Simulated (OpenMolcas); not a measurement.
# Au⁴⁺ among point charges: CASSCF and CASPT2 levels and susceptibility

How does a field of 6 point charges split the states of Au⁴⁺, and what χT follows?

The numbers are computed with OpenMolcas 26.06 (state-averaged CASSCF and CASPT2, spin-orbit coupling by RASSI with atomic mean-field integrals), except any that are marked as measured or tabulated.

### 1 What is computed

- Species: Au⁴⁺ (gold, Z = 79, 75 electrons)
- Basis: ANO-RCC-VTZP [8s7p5d3f1g], 84 functions
- Scalar Hamiltonian: DKH2, point nucleus
- Inactive shells: 1s 2s 2p 3s 3p 3d 4s 4p 4d 4f 5s 5p
- Active space: 7 electrons in 5 orbitals (5d)
- Some configurations of this space: 5d⁷
- Orbitals: optimised for each spin and parity, averaged over all roots

Outer shells as boxes (Hund's rule):

5d7
```
5d [↑↓][↑↓][↑ ][↑ ][↑ ]
```

The ion sits among 6 point charges of -1.7 e arranged as an octahedron (Oh), 2.03 Å from the ion.

The work runs as a chain of OpenMolcas steps in one folder; each step below is one input file. Labels, J, g values, rates, χT and fits are worked out afterwards by a script from the matrices that RASSI stores. The input lists half of the charges; inversion (Group=XYZ) makes the rest.

### 2 Basis and integrals

Contents of a.inp:

```
&GATEWAY
Coord
1

Au 0.0 0.0 0.0
Basis=ANO-RCC-VTZP
Group=XYZ
NoMove
AngMom=0.0 0.0 0.0
AMFI
XField
3 Angstrom 0
2.030000 0.000000 0.000000 -1.700000
0.000000 2.030000 0.000000 -1.700000
0.000000 0.000000 2.030000 -1.700000
&SEWARD
```

Standard output:

```text
Basis set label: AU.ANO-RCC...8S7P5D3F1G.

      Electronic valence basis set:
      ------------------
      Associated Effective Charge  79.000000 au
      Associated Actual Charge     79.000000 au
      Nuclear Model: Point charge

      Shell  nPrim  nBasis  Cartesian Spherical Contaminant
         s      24       8        X
         p      21       7        X
         d      15       5                 X
         f      11       3                 X
         g       4       1                 X
                  Relativistic Douglas-Kroll-Hess integrals:
                    - DKH order of Hamiltonian: 2
                    - DKH order of Properties : 0
                  Atomic mean-field integrals
```

### 3 Reference wave functions, quartets of even parity, 10 roots

Contents of a.inp:

```
&RASSCF
FileOrb=start.orb
Symmetry=1
Spin=4
nActEl=7 0 0
Inactive=15 19
Ras2=5 0
CIRoot=10 10 1
SDav=10
CIMx=300
Iter=120 100
PrWF=0.3
OrbListing=Nothing
MaxOrb=0
>>> COPY $Project.JobIph JOB001
```

start.orb holds the contracted functions of the basis, ordered by shell, or the orbitals of the step before.

Standard output, cut to the lines that bear on the results:

```text
[...]
      Number of active orbitals                  5
[...]
      Spin quantum number                      1.5
[...]
      Active orbitals                            5   0
[...]
      Number of CSFs                            10
      Number of root(s) required                10
[...]
      Convergence after  8 iterations
[...]
      Natural orbitals and occupation numbers for root  1
      sym 1:   1.086887   1.913113   1.086887   1.913113   1.000000
      Natural orbitals and occupation numbers for root  2
      sym 1:   1.917735   1.917735   1.000000   1.082265   1.082265
      Natural orbitals and occupation numbers for root  3
      sym 1:   1.895740   1.104260   1.104260   1.895740   1.000000
::    RASSCF root number  1 Total energy: -19000.52256138
::    RASSCF root number  2 Total energy: -19000.52256138
::    RASSCF root number  3 Total energy: -19000.52256138
[...]
::    RASSCF root number  7 Total energy: -19000.47178551
::    RASSCF root number  8 Total energy: -19000.43713952
::    RASSCF root number  9 Total energy: -19000.43713952
::    RASSCF root number 10 Total energy: -19000.43713952
```

### 4 Reference wave functions, doublets of even parity, 40 roots

Contents of a.inp:

```
&RASSCF
FileOrb=start.orb
Symmetry=1
Spin=2
nActEl=7 0 0
Inactive=15 19
Ras2=5 0
CIRoot=40 40 1
SDav=40
CIMx=300
Iter=120 100
PrWF=0.3
OrbListing=Nothing
MaxOrb=0
>>> COPY $Project.JobIph JOB002
```

Standard output, cut to the lines that bear on the results:

```text
[...]
      Number of active orbitals                  5
[...]
      Spin quantum number                      0.5
[...]
      Active orbitals                            5   0
[...]
      Number of CSFs                            40
      Number of root(s) required                40
[...]
      Convergence after  7 iterations
[...]
      Natural orbitals and occupation numbers for root  1
      sym 1:   1.944935   1.940668   0.189688   1.903988   1.020721
      Natural orbitals and occupation numbers for root  2
      sym 1:   1.919059   1.914793   1.955739   0.189688   1.020721
      Natural orbitals and occupation numbers for root  3
      sym 1:   1.888981   1.914479   1.085818   1.084989   1.025735
::    RASSCF root number  1 Total energy: -19000.46305124
::    RASSCF root number  2 Total energy: -19000.46305124
::    RASSCF root number  3 Total energy: -19000.44379928
[...]
::    RASSCF root number 27 Total energy: -19000.38731694
::    RASSCF root number 28 Total energy: -19000.38731694
::    RASSCF root number 29 Total energy: -19000.34610547
::    RASSCF root number 30 Total energy: -19000.34610547
```

### 5 RASSI: spin-orbit coupling between the states

Contents of a.inp:

```
&RASSI
NrOfJobIphs=2 10 40
1 2 3 4 5 6 7 8 9 10
1 2 3 4 5 6 7 8 9 10 11 12 13 14 15 16 17 18 19 20 21 22 23 24 25 26 27
28 29 30 31 32 33 34 35 36 37 38 39 40
IphNames
JOB001
JOB002
EJob
SpinOrbit
DIPRint=1.0
SOCoupling=1000.0
Subsets=2
Property=9
'ANGMOM' 1 'ANGMOM' 2 'ANGMOM' 3 'MLTPL  1' 1 'MLTPL  1' 2 'MLTPL  1' 3
'AMFI' 1 'AMFI' 2 'AMFI' 3
SOProperty=3
'ANGMOM' 1 'ANGMOM' 2 'ANGMOM' 3
```

Standard output:

```text
SPIN-FREE ENERGIES:
  (Shifted by EMIN (a.u.) =     -19000.5225613830)

 SF State       Relative EMIN(au)   Rel lowest level(eV)    D:o, cm**(-1)      L_eff

     1             0.0000000000        0.0000000000              0.0000         3.0
     2             0.0000000000        0.0000000000              0.0000         3.0
     3             0.0000000000        0.0000000000              0.0000         3.0
     4             0.0231892102        0.6310105548           5089.4434         3.0
     5             0.0231892102        0.6310105548           5089.4434         3.0
     6             0.0231892102        0.6310105548           5089.4434         3.0
     7             0.0507758689        1.3816817806          11144.0151         3.0
    11             0.0595101410        1.6193534333          13060.9663         4.0
    12             0.0595101410        1.6193534333          13060.9663         4.0
    13             0.0787621075        2.1432261283          17286.2845         4.3
    14             0.0787621075        2.1432261283          17286.2845         4.3
    15             0.0787621075        2.1432261283          17286.2845         4.3
    16             0.0797224342        2.1693579508          17497.0519         3.9
    17             0.0797224342        2.1693579508          17497.0519         3.9
    18             0.0797224342        2.1693579508          17497.0519         3.9
    10             0.0854218593        2.3244472086          18747.9311         1.1
     8             0.0854218593        2.3244472086          18747.9311         1.1
     9             0.0854218593        2.3244472086          18747.9311         1.1
    19             0.0952289275        2.5913111281          20900.3338         4.0
    20             0.1000357348        2.7221110174          21955.3060         2.8
    21             0.1000357348        2.7221110174          21955.3060         2.8
    22             0.1000357348        2.7221110174          21955.3060         2.8
    23             0.1110356326        3.0214334847          24369.5045         4.5
    24             0.1110356326        3.0214334847          24369.5045         4.5
    25             0.1110356326        3.0214334847          24369.5045         4.5
    26             0.1129793000        3.0743233714          24796.0902         4.7
    27             0.1129793000        3.0743233714          24796.0902         4.7
    28             0.1129793000        3.0743233714          24796.0902         4.7
    29             0.1205509582        3.2803586866          26457.8771         4.3
    30             0.1205509582        3.2803586866          26457.8771         4.3
    31             0.1322084716        3.5975757853          29016.4056         3.0
    32             0.1322084716        3.5975757853          29016.4056         3.0
    33             0.1322084716        3.5975757853          29016.4056         3.0
    34             0.1335193360        3.6332462223          29304.1070         4.2
    35             0.1335193360        3.6332462223          29304.1070         4.2
    36             0.1335193360        3.6332462223          29304.1070         4.2
    37             0.1352444475        3.6801888986          29682.7253         3.2
    38             0.1352444475        3.6801888986          29682.7253         3.2
    39             0.1764559109        4.8016099480          38727.5960         3.0
    40             0.1764559109        4.8016099480          38727.5960         3.0
Eigenvalues of complex Hamiltonian:
   -----------------------------------
  (Shifted by EMIN (a.u.) =     -19000.5225613830)

 SO State       Relative EMIN(au)   Rel lowest level(eV)    D:o, cm**(-1)     J-value

     1            -0.0539439080        0.0000000000              0.0000         3.6
     2            -0.0539439080        0.0000000000              0.0000         3.6
     3            -0.0500195077        0.1067883711            861.3063         3.1
     4            -0.0500195077        0.1067883709            861.3063         4.0
     5            -0.0500195077        0.1067883711            861.3063         3.1
     6            -0.0500195077        0.1067883709            861.3063         3.9
     7            -0.0401497887        0.3753571094           3027.4593         3.7
     8            -0.0401497887        0.3753571094           3027.4593         3.7
     9            -0.0401497886        0.3753571096           3027.4593         3.3
    10            -0.0401497886        0.3753571096           3027.4593         3.3
    11             0.0041181279        1.5799484845          12743.1439         2.6
    12             0.0041181279        1.5799484845          12743.1439         2.6
    13             0.0051131170        1.6070235177          12961.5188         2.2
    14             0.0051131170        1.6070235175          12961.5188         2.3
    15             0.0051131170        1.6070235175          12961.5188         2.3
    16             0.0051131170        1.6070235177          12961.5188         2.2
    17             0.0146508491        1.8665584305          15054.8090         2.8
    18             0.0146508491        1.8665584305          15054.8090         2.8
    19             0.0155497471        1.8910186901          15252.0943         2.1
    20             0.0155497471        1.8910186901          15252.0943         2.1
    21             0.0155497471        1.8910186895          15252.0943         2.3
    22             0.0155497471        1.8910186895          15252.0943         2.3
    23             0.0216168321        2.0561124835          16583.6656         2.2
    24             0.0216168321        2.0561124835          16583.6656         2.2
    25             0.0293811022        2.2673890353          18287.7259         1.9
    26             0.0293811022        2.2673890353          18287.7259         1.9
    27             0.0293811022        2.2673890353          18287.7259         1.9
    28             0.0293811022        2.2673890353          18287.7259         1.9
    29             0.0496364846        2.8185660713          22733.2685         3.2
    30             0.0496364846        2.8185660713          22733.2685         3.4
    31             0.0496364846        2.8185660713          22733.2685         3.1
    32             0.0496364846        2.8185660713          22733.2685         3.4
    33             0.0545809252        2.9531111529          23818.4478         2.7
    34             0.0545809252        2.9531111529          23818.4478         2.7
    35             0.0545809252        2.9531111525          23818.4478         2.4
    36             0.0545809252        2.9531111525          23818.4478         2.4
    37             0.0568824636        3.0157392046          24323.5771         2.0
    38             0.0568824636        3.0157392046          24323.5771         2.0
    39             0.0623175855        3.1636364037          25516.4484         3.3
    40             0.0623175854        3.1636364034          25516.4484         2.9
    41             0.0623175855        3.1636364037          25516.4484         3.3
Weights of the five most important spin-orbit-free states for each spin-orbit state.

 SO State  Total energy (au)           Spin-free states, spin, and weights
 -------------------------------------------------------------------------------------------------------
    1        -0.053944       1 1.5  0.2680    2 1.5  0.2680    3 1.5  0.2680   19 0.5  0.0657    4 1.5  0.0258
    2        -0.053944       1 1.5  0.2680    2 1.5  0.2680    3 1.5  0.2680   19 0.5  0.0657    4 1.5  0.0258
    3        -0.050020       3 1.5  0.1998    2 1.5  0.1902    1 1.5  0.1805    6 1.5  0.1451    5 1.5  0.0812
    4        -0.050020       1 1.5  0.1979    2 1.5  0.1877    3 1.5  0.1849    4 1.5  0.1391    5 1.5  0.0940
    5        -0.050020       3 1.5  0.1955    2 1.5  0.1927    1 1.5  0.1822    6 1.5  0.1425    5 1.5  0.0862
    6        -0.050020       1 1.5  0.2000    2 1.5  0.1901    3 1.5  0.1804    4 1.5  0.1337    5 1.5  0.1030
    7        -0.040150       6 1.5  0.1688    1 1.5  0.1145    5 1.5  0.1135    7 1.5  0.1120    2 1.5  0.1067
    8        -0.040150       6 1.5  0.1669    1 1.5  0.1144    5 1.5  0.1133    7 1.5  0.1120    2 1.5  0.1067
    9        -0.040150       4 1.5  0.1577    5 1.5  0.1357    3 1.5  0.1221    7 1.5  0.1120    2 1.5  0.0913
   10        -0.040150       4 1.5  0.1556    5 1.5  0.1360    3 1.5  0.1221    7 1.5  0.1120    2 1.5  0.0913
   11         0.004118       1 1.5  0.2524    2 1.5  0.2524    3 1.5  0.2524    6 1.5  0.0636    4 1.5  0.0636
   12         0.004118       1 1.5  0.2524    2 1.5  0.2524    3 1.5  0.2524    6 1.5  0.0636    4 1.5  0.0636
```

These steps took 16 s in all on 1 thread, shared host.

States without spin-orbit coupling:

```csv
state,degeneracy,E (cm-1),free-ion L (%)
4T1,3,0,F (98)
4T2,3,5089,F (100)
4A2,1,11144,F (100)
2E,2,13061,G (57)
2T1,3,17286,G (69)
2T2,3,17497,G (84)
4T1,3,18748,P (98)
2A1,1,20900,G (100)
2T1,3,21955,P (67)
2T2,3,24370,H (72)
2T1,3,24796,H (77)
2E,2,26458,H (66)
2T2,3,29016,D (74)
2T1,3,29304,H (62)
2E,2,29683,D (55)
2T2,3,38728,F (96)
2T1,3,39790,F (93)
2A2,1,40049,F (100)
2E,2,60549,D (100)
2T2,3,60854,D (96)
```

With spin-orbit coupling:

| E (cm-1) | Degeneracy | Label | 2S+1 | g |
| --- | --- | --- | --- | --- |
| 0.0 | 2 | Γ6 | 4 | 4.89 4.89 4.89 |
| 861.3 | 4 | Γ8 | 4 |  |
| 3027 | 4 | Γ8 | 4 |  |
| 12743 | 2 | Γ7 | 4 | 1.52 1.52 1.52 |
| 12962 | 4 | Γ8 | 4 |  |
| 15055 | 2 | Γ6 | 4 | 2.94 2.94 2.94 |
| 15252 | 4 | Γ8 | 4 |  |
| 16584 | 2 | Γ7 | 4 | 0.09 0.09 0.09 |
| 18288 | 4 | Γ8 | 4 |  |
| 22733 | 4 | Γ8 | 2 |  |
| 23818 | 4 | Γ8 | 2 |  |
| 24324 | 2 | Γ7 | 4 | 2.15 2.15 2.15 |
| 25516 | 4 | Γ8 | 2 |  |
| 26718 | 4 | Γ8 | 4 |  |
| 27105 | 2 | Γ6 | 2 | 3.05 3.05 3.05 |
| 29819 | 2 | Γ6 | 4 | 1.32 1.32 1.32 |
| 31091 | 2 | Γ6 | 2 | 2.01 2.01 2.01 |
| 32182 | 4 | Γ8 | 2 |  |
| 32676 | 2 | Γ7 | 2 | 1.28 1.28 1.28 |
| 34257 | 4 | Γ8 | 2 |  |
| 34688 | 4 | Γ8 | 2 |  |
| 35164 | 2 | Γ7 | 2 | 0.08 0.08 0.08 |
| 35902 | 2 | Γ6 | 2 | 2.55 2.55 2.55 |
| 40531 | 4 | Γ8 | 2 |  |

Principal g values are given for doublets only; a zero marks a field direction without first-order Zeeman splitting.

Powder χT (cm³ K/mol): 2.25 at 2 K, 2.27 at 5 K, 2.29 at 10 K, 2.34 at 20 K, 2.47 at 50 K, 2.69 at 100 K, 2.92 at 150 K, 3.14 at 200 K, 3.35 at 250 K, 3.54 at 300 K.

A ligand-field fit to the states below 45000 cm-1 gives 10Dq = 5878 cm-1, B = 966 cm-1 and C = 4018 cm-1 (C/B = 4.16), with a deviation of 97 cm-1.

Orbitals of the lowest block (energies include the constant potential of the surroundings):

| shell | space | energy (hartree) | mean occupation | ⟨r²⟩ (bohr²) |
| --- | --- | --- | --- | --- |
| 1s | inactive | -2975.2672 | 2.000 | 0.000362 |
| 2s | inactive | -530.3854 | 2.000 | 0.00591 |
| 2p | inactive | -460.8992 | 6.000 | 0.00497 |
| 3s | inactive | -127.1803 | 2.000 | 0.0385 |
| 3p | inactive | -106.5502 | 6.000 | 0.0394 |
| 3d | inactive | -83.3365 | 10.000 | 0.0330 |
| 4s | inactive | -28.3993 | 2.000 | 0.187 |
| 4p | inactive | -21.4761 | 6.000 | 0.212 |
| 4d | inactive | -12.7598 | 10.000 | 0.242 |
| 4f | inactive | -3.0993 | 14.000 | 0.295 |
| 5s | inactive | -3.9432 | 2.000 | 0.979 |
| 5p | inactive | -1.9682 | 6.000 | 1.26 |
| 5d | RAS2 |  | 7.000 | 2.19 |

### 6 CASPT2: IPEA 0.25, imaginary shift 0.1 (closed shells correlated: 5s 5p)

Contents of a.inp:

```
>>> COPY JOB001 $Project.JobIph
&CASPT2
Multistate=10 1 2 3 4 5 6 7 8 9 10
NoMult
Frozen=14 16
IPEA=0.25
Imaginary=0.1
MaxIter=60
WThr=0.0 0.3 0.05
PrWF=0.5
NoMix
>>> COPY JOB002 $Project.JobIph
&CASPT2
Multistate=40 1 2 3 4 5 6 7 8 9 10 11 12 13 14 15 16 17 18 19 20 21 22
23 24 25 26 27 28 29 30 31 32 33 34 35 36 37 38 39 40
NoMult
Frozen=14 16
IPEA=0.25
Imaginary=0.1
MaxIter=60
WThr=0.0 0.3 0.05
PrWF=0.5
NoMix
```

Standard output, cut to the lines that bear on the results:

```text
[...]
      Active orbitals                            5   0
[...]
      E2 (Variational):          -0.3538627528
      Total energy:          -19000.8764241357
[...]
::    CASPT2 Root  1     Total energy: -19000.87642414
::    CASPT2 Root  2     Total energy: -19000.87640497
[...]
::    CASPT2 Root 27     Total energy: -19000.75197968
::    CASPT2 Root 28     Total energy: -19000.75212280
::    CASPT2 Root 29     Total energy: -19000.72821307
::    CASPT2 Root 30     Total energy: -19000.72827213
```

Time for this run: 14 s (1 thread, shared host).

SS-CASPT2: lowest energy less the reference's lowest, -0.3539 hartree; reference weights 0.939 to 0.948.

Spin-free states, with their symmetry labels:

```csv
state,degeneracy,E (cm-1),free-ion L (%)
4T1,3,0,F (98)
4T2,3,5320,F (100)
4A2,1,11634,F (100)
2E,2,11919,G (57)
4T1,3,15393,P (98)
2T1,3,15452,G (69)
2T2,3,15628,G (84)
2T1,3,18797,P (67)
2A1,1,18886,G (100)
2T2,3,22071,H (72)
2T1,3,22700,H (77)
2E,2,24015,H (66)
2T2,3,25921,D (74)
2T1,3,27087,H (62)
2E,2,27302,D (55)
2T2,3,32522,F (96)
2A2,1,33861,F (100)
2T1,3,33870,F (93)
2E,2,52263,D (100)
2T2,3,52798,D (96)
```

With spin-orbit coupling:

```tsv
E (cm-1)	Degeneracy	Label	2S+1	g
0	2	Γ6	4	4.88 4.88 4.88
880	4	Γ8	4	
3000	4	Γ8	4	
12100	4	Γ8	4	
12810	2	Γ7	4	0.99 0.99 0.99
14600	4	Γ8	4	
15360	2	Γ6	4	2.92 2.92 2.92
15690	2	Γ7	4	0.03 0.03 0.03
16530	4	Γ8	4	
21870	4	Γ8	2	
21880	2	Γ7	4	1.80 1.80 1.80
22420	4	Γ8	2	
23860	4	Γ8	2	
24890	4	Γ8	4	
25100	2	Γ6	2	2.89 2.89 2.89
27220	2	Γ6	4	1.95 1.95 1.95
29200	2	Γ6	2	2.50 2.50 2.50
30450	4	Γ8	2	
30730	2	Γ7	2	1.39 1.39 1.39
32140	4	Γ8	2	
32520	4	Γ8	2	
32900	2	Γ7	2	0.15 0.15 0.15
33790	2	Γ6	2	2.56 2.56 2.56
38200	4	Γ8	2
```

Powder χT (cm³ K/mol): 2.24 at 2 K, 2.25 at 5 K, 2.28 at 10 K, 2.32 at 20 K, 2.45 at 50 K, 2.67 at 100 K, 2.88 at 150 K, 3.10 at 200 K, 3.30 at 250 K, 3.49 at 300 K.

A ligand-field fit to the states below 45000 cm-1 gives 10Dq = 5845 cm-1, B = 726 cm-1 and C = 3804 cm-1 (C/B = 5.24), with a deviation of 290 cm-1.

### 7 The methods side by side

A. CASSCF
B. SS-CASPT2, IPEA 0.25, imaginary shift 0.1 (closed shells correlated: 5s 5p)

```csv
method,ground state,first state of that spin (cm-1),first gap with spin-orbit (cm-1),χT at 300 K
A,4T1,4T2 5089,861.3,3.54
B,4T1,4T2 5320,881.8,3.49
```

### 8 What came out

| quantity | value |
| --- | --- |
| method | SS-CASPT2, IPEA 0.25, imaginary shift 0.1 (closed shells correlated: 5s 5p) |
| spin-free ground state | 4T1, 3-fold in its orbital part |
| first state of the same spin within the active space | 4T2 at 5320 cm⁻¹ |
| lowest level | 2-fold Γ6, g = 4.88, 4.88, 4.88 |
| next level | 881.8 cm⁻¹ |
| χT at 300 K | 3.49 cm³ K/mol |
| effective moment at 300 K | 5.29 μB |

Cost by method:

```csv
method,time of its own steps,time with the reference
A. CASSCF,16 s,16 s
"B. SS-CASPT2, IPEA 0.25, imaginary shift 0.1, +5s 5p",14 s,30 s
```

Times are of one thread on a shared host.

The spin-free ground state (4T1) comes to 98 % from free-ion F terms and keeps the highest spin of the shell. χT at 300 K is 3.49, against 1.88 cm³ K/mol for the spin alone, so orbital moment adds to it. An active space of the d shell alone favours high spin; real ions in strong fields can be low spin. A ligand-field fit to the states below 45000 cm-1 gives 10Dq = 5845 cm-1, B = 726 cm-1 and C = 3804 cm-1 (C/B = 5.24), with a deviation of 290 cm-1. CASPT2 does not keep the components of a term degenerate, and the means are used. The field of point charges can differ much from that of real complexes. With metal d orbitals alone active, the gaps between spin states are rough; where two lie within a few thousand cm-1, their order is open. Point charges carry no covalency, so the field is a model and not that of real ligands.
